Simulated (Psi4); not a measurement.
# BBrF2 (SMILES FB(F)Br): levels of theory compared

Wanted: a comparison of 3 runs (CAM-B3LYP/aug-cc-pVDZ, M06-2X/aug-cc-pVDZ, wB97X/aug-cc-pVDZ) of BBrF2. 

Program for the calculation: Psi4 1.11.

2 further runs of the same task are left out: 2 set aside as unsound or not needed. Runs told in other sessions of the task aren't counted.

## 1. Starting point

BBrF2: 4 atoms, total charge 0, spin state singlet. SMILES: `FB(F)Br`. The B2–Br4 distance was set to 3.425 Å, away from the relaxed value. At this shape a bond of the SMILES string is far longer than usual.

Bond lengths: F1–B2 1.309 Å, B2–F3 1.309 Å. Angles: F1–B2–F3 119.2°. A long bond or contact: B2–Br4 3.425 Å.

## 2. Energy and forces at CAM-B3LYP/aug-cc-pVDZ (run 1)

calc.dat

```
memory 2200 MB

molecule mol {
  0 1
  F
  B 1 1.309009
  F 2 1.309017 1 119.21827
  Br 2 3.424801 1 120.39095 3 179.99943
  symmetry c1
  no_reorient
  no_com
}

set globals {
  basis                aug-cc-pVDZ
  reference            rks
  puream               true
  e_convergence        1e-09
  d_convergence        1e-08
  scf_type             pk
  dft_radial_points    99
  dft_spherical_points 590
}

e, wfn = gradient('cam-b3lyp', return_wfn=True)
oeprop(wfn, 'WIBERG_LOWDIN_INDICES', 'QUADRUPOLE', 'MAYER_INDICES')
print_variables()
```

On the command line:

```console
$ psi4 calc.dat calc.out -n 1
```

calc.out:

```text
[...]
  Running in c1 symmetry.
[...]
  Nuclear repulsion =  161.028556157996661
[...]
  Multiplicity = 1
[...]
  Nalpha       = 29
  Nbeta        = 29
[...]
    Number of basis functions: 105
[...]
   @RKS iter   1: -2798.36514043931174   -1.81744e+00   8.25999e-03 ADIIS/DIIS
[...]
   @RKS iter  14: -2798.74605247339332    4.09273e-12   4.73689e-09 DIIS
[...]
  @RKS Final Energy: -2798.74605247339332
   => Energetics <=
    Nuclear Repulsion Energy =            161.0285561579966611
    One-Electron Energy =               -4213.0378737371138413
    Two-Electron Energy =                1343.1875244441341692
    DFT Exchange-Correlation Energy =     -89.9242593384108062
    Empirical Dispersion Energy =           0.0000000000000000
    VV10 Nonlocal Energy =                  0.0000000000000000
    Total Energy =                      -2798.7460524733933198
[...]
  -Total Gradient:
     Atom            X                  Y                   Z
    ------   -----------------  -----------------  -----------------
       1        0.000000097876    -0.018280053172    -0.013998217255
       2       -0.000000594030     0.003900506570     0.002281253163
       3        0.000000097876    -0.021145667530    -0.009118026711
       4        0.000000392547     0.035543905144     0.020845953612
[...]
 Multipole Moments:
 ------------------------------------------------------------------------------------
     Multipole            Electronic (a.u.)      Nuclear  (a.u.)        Total (a.u.)
 ------------------------------------------------------------------------------------
 L = 1.  Multiply by 2.5417464519 to convert [e a0] to [Debye]
 Dipole X            :          0.0000263           -0.0000434           -0.0000170
 Dipole Y            :          3.7898055           -5.1939251           -1.4041196
 Dipole Z            :          2.2226391           -3.0461476           -0.8235085
 Magnitude           :                                                    1.6277954
 L = 2.  Multiply by 1.3450342976 to convert [e a0^2] to [Debye ang]
 Quadrupole XX       :        -25.2948729            0.0000000          -25.2948728
 Quadrupole XY       :         -0.0049195            0.0049584            0.0000389
[...]
```

Run time: 59 s. Hardware: 1 thread of Intel Xeon 6975P-C (Granite Rapids), shared host; peak memory 1.3 GiB.

## 3. Energy and gradient at M06-2X/aug-cc-pVDZ (run 2)

input.in

```
memory 2200 MB

molecule mol {
  0 1
  F     -1.562769    -2.033286    -0.349591
  B     -1.475059    -0.730126    -0.262491
  F     -2.559539    -0.007166    -0.383971
  Br     1.556010     0.770190     0.276890
  symmetry c1
}

set basis aug-cc-pVDZ
set reference rks
set puream true
set e_convergence 1e-09
set d_convergence 1e-08
set scf_type pk
set dft_radial_points 99
set dft_spherical_points 590

gradient('m06-2x')
```

On the command line:

```console
$ psi4 -i input.in -o input.out -n 1
```

input.out:

```text
[...]
  Running in c1 symmetry.
[...]
  Nuclear repulsion =  161.028557552821695
[...]
  Multiplicity = 1
[...]
  Nalpha       = 29
  Nbeta        = 29
[...]
    Number of basis functions: 105
[...]
   @RKS iter   1: -2798.30474943893205   -1.96476e+00   7.74933e-03 DIIS/ADIIS
[...]
   @RKS iter  14: -2798.65528548621296   -1.36424e-12   6.84857e-09 DIIS
[...]
  @RKS Final Energy: -2798.65528548621296
   => Energetics <=
    Nuclear Repulsion Energy =            161.0285575528216953
    One-Electron Energy =               -4213.4574069121026696
    Two-Electron Energy =                1308.6629109428961328
    DFT Exchange-Correlation Energy =     -54.8893470698281405
    Empirical Dispersion Energy =           0.0000000000000000
    VV10 Nonlocal Energy =                  0.0000000000000000
    Total Energy =                      -2798.6552854862125059
[...]
 Multipole Moments:
 ------------------------------------------------------------------------------------
     Multipole            Electronic (a.u.)      Nuclear  (a.u.)        Total (a.u.)
 ------------------------------------------------------------------------------------
 L = 1.  Multiply by 2.5417464519 to convert [e a0] to [Debye]
 Dipole X            :          3.7774204           -5.3290525           -1.5516321
 Dipole Y            :          1.8697229           -2.6377629           -0.7680401
 Dipole Z            :          0.6721818           -0.9483001           -0.2761183
 Magnitude           :                                                    1.7531940
[...]
  -Total Gradient:
     Atom            X                  Y                   Z
    ------   -----------------  -----------------  -----------------
       1       -0.020232365783    -0.013488164250    -0.003797203650
       2        0.005429198778     0.002681263634     0.000965116001
       3       -0.022985747639    -0.007897898325    -0.003892540190
       4        0.037885624890     0.018752668915     0.006741820180
[...]
```

It took 43 s on 1 thread of Intel Xeon 6975P-C (Granite Rapids), shared host; peak memory 1.1 GiB.

## 4. Energy and forces at wB97X/aug-cc-pVDZ (run 3)

input.dat

```
memory 2.2 GB

molecule {
  0 1
  F     -1.562769    -2.033286    -0.349591
  B     -1.475059    -0.730126    -0.262491
  F     -2.559539    -0.007166    -0.383971
  Br     1.556010     0.770190     0.276890
  units angstrom
  symmetry c1
  no_reorient
  no_com
}

set basis aug-cc-pVDZ
set puream true
set e_convergence 1e-09
set d_convergence 1e-08
set scf_type pk
set dft_radial_points 99
set dft_spherical_points 590

result, w = gradient('wb97x', return_wfn=True)
oeprop(w, 'QUADRUPOLE', 'MAYER_INDICES', 'DIPOLE')
```

On the command line:

```console
$ psi4 -n 1 input.dat output.dat
```

output.dat:

```text
[...]
  Running in c1 symmetry.
[...]
  Nuclear repulsion =  161.028557552821695
[...]
  Multiplicity = 1
[...]
  Nalpha       = 29
  Nbeta        = 29
[...]
    Number of basis functions: 105
[...]
   @RKS iter   1: -2798.29053224130075   -1.94892e+00   8.04793e-03 ADIIS/DIIS
[...]
   @RKS iter  13: -2798.65037978361397   -3.63798e-12   7.92655e-09 DIIS
[...]
  @RKS Final Energy: -2798.65037978361397
   => Energetics <=
    Nuclear Repulsion Energy =            161.0285575528216953
    One-Electron Energy =               -4213.0494778907341242
    Two-Electron Energy =                1343.6681764485281292
    DFT Exchange-Correlation Energy =     -90.2976358942300408
    Empirical Dispersion Energy =           0.0000000000000000
    VV10 Nonlocal Energy =                  0.0000000000000000
    Total Energy =                      -2798.6503797836144258
[...]
  -Total Gradient:
     Atom            X                  Y                   Z
    ------   -----------------  -----------------  -----------------
       1       -0.020029825399    -0.007617286249    -0.003433654858
       2       -0.001031627077    -0.000516465364    -0.000184548880
       3       -0.018217174347    -0.011308303542    -0.003371501024
       4        0.039380250889     0.019492416126     0.007007786801
[...]
 Multipole Moments:
 ------------------------------------------------------------------------------------
     Multipole            Electronic (a.u.)      Nuclear  (a.u.)        Total (a.u.)
 ------------------------------------------------------------------------------------
 L = 1.  Multiply by 2.5417464519 to convert [e a0] to [Debye]
 Dipole X            :        -20.4434838           18.8675604           -1.5759233
 Dipole Y            :        -10.1189984            9.3389358           -0.7800626
 Dipole Z            :         -3.6377980            3.3573574           -0.2804407
 Magnitude           :                                                    1.7806401
 L = 2.  Multiply by 1.3450342976 to convert [e a0^2] to [Debye ang]
 Quadrupole XX       :       -655.4820894          630.5115845          -24.9705049
 Quadrupole XY       :       -270.7543975          271.7322985            0.9779011
[...]
```

It took 59 s on 1 thread of Intel Xeon 6975P-C (Granite Rapids), shared host; peak memory 1.3 GiB.

## 5. Overview of the runs

| run | level | energy (Eh) | dipole moment (D) | HOMO energy (eV) | LUMO energy (eV) | wall time |
| --- | --- | --- | --- | --- | --- | --- |
| 1 | CAM-B3LYP/aug-cc-pVDZ | -2798.746052 | 4.14 | -9.09 | -4.52 | 59 s |
| 2 | M06-2X/aug-cc-pVDZ | -2798.655285 | 4.46 | -8.85 | -4.77 | 43 s |
| 3 | wB97X/aug-cc-pVDZ | -2798.650380 | 4.53 | -10.05 | -3.54 | 59 s |

## 6. What came out

| quantity | value |
| --- | --- |
| run 3: total energy | -2798.65038 Eh |
| run 3: dipole moment | 4.53 D |
| run 3: HOMO energy | -10.05 eV |
| run 3: LUMO energy | -3.54 eV |
| run 3: HOMO–LUMO gap | 6.51 eV |
| run 3: largest force on an atom | 2.288 eV/Å |

The dipole moment (its size) runs from 4.14 D (CAM-B3LYP/aug-cc-pVDZ) to 4.53 D (wB97X/aug-cc-pVDZ). The HOMO–LUMO gap runs from 4.07 eV (M06-2X/aug-cc-pVDZ) to 6.51 eV (wB97X/aug-cc-pVDZ). Totals of different functionals can't be ranked against each other. In all runs a closed-shell determinant meets a far-stretched bond; if it breaks into open shells, such a determinant describes it badly, and no broken-symmetry solution was shown. All runs together took 2.7 min, the longest 59 s.
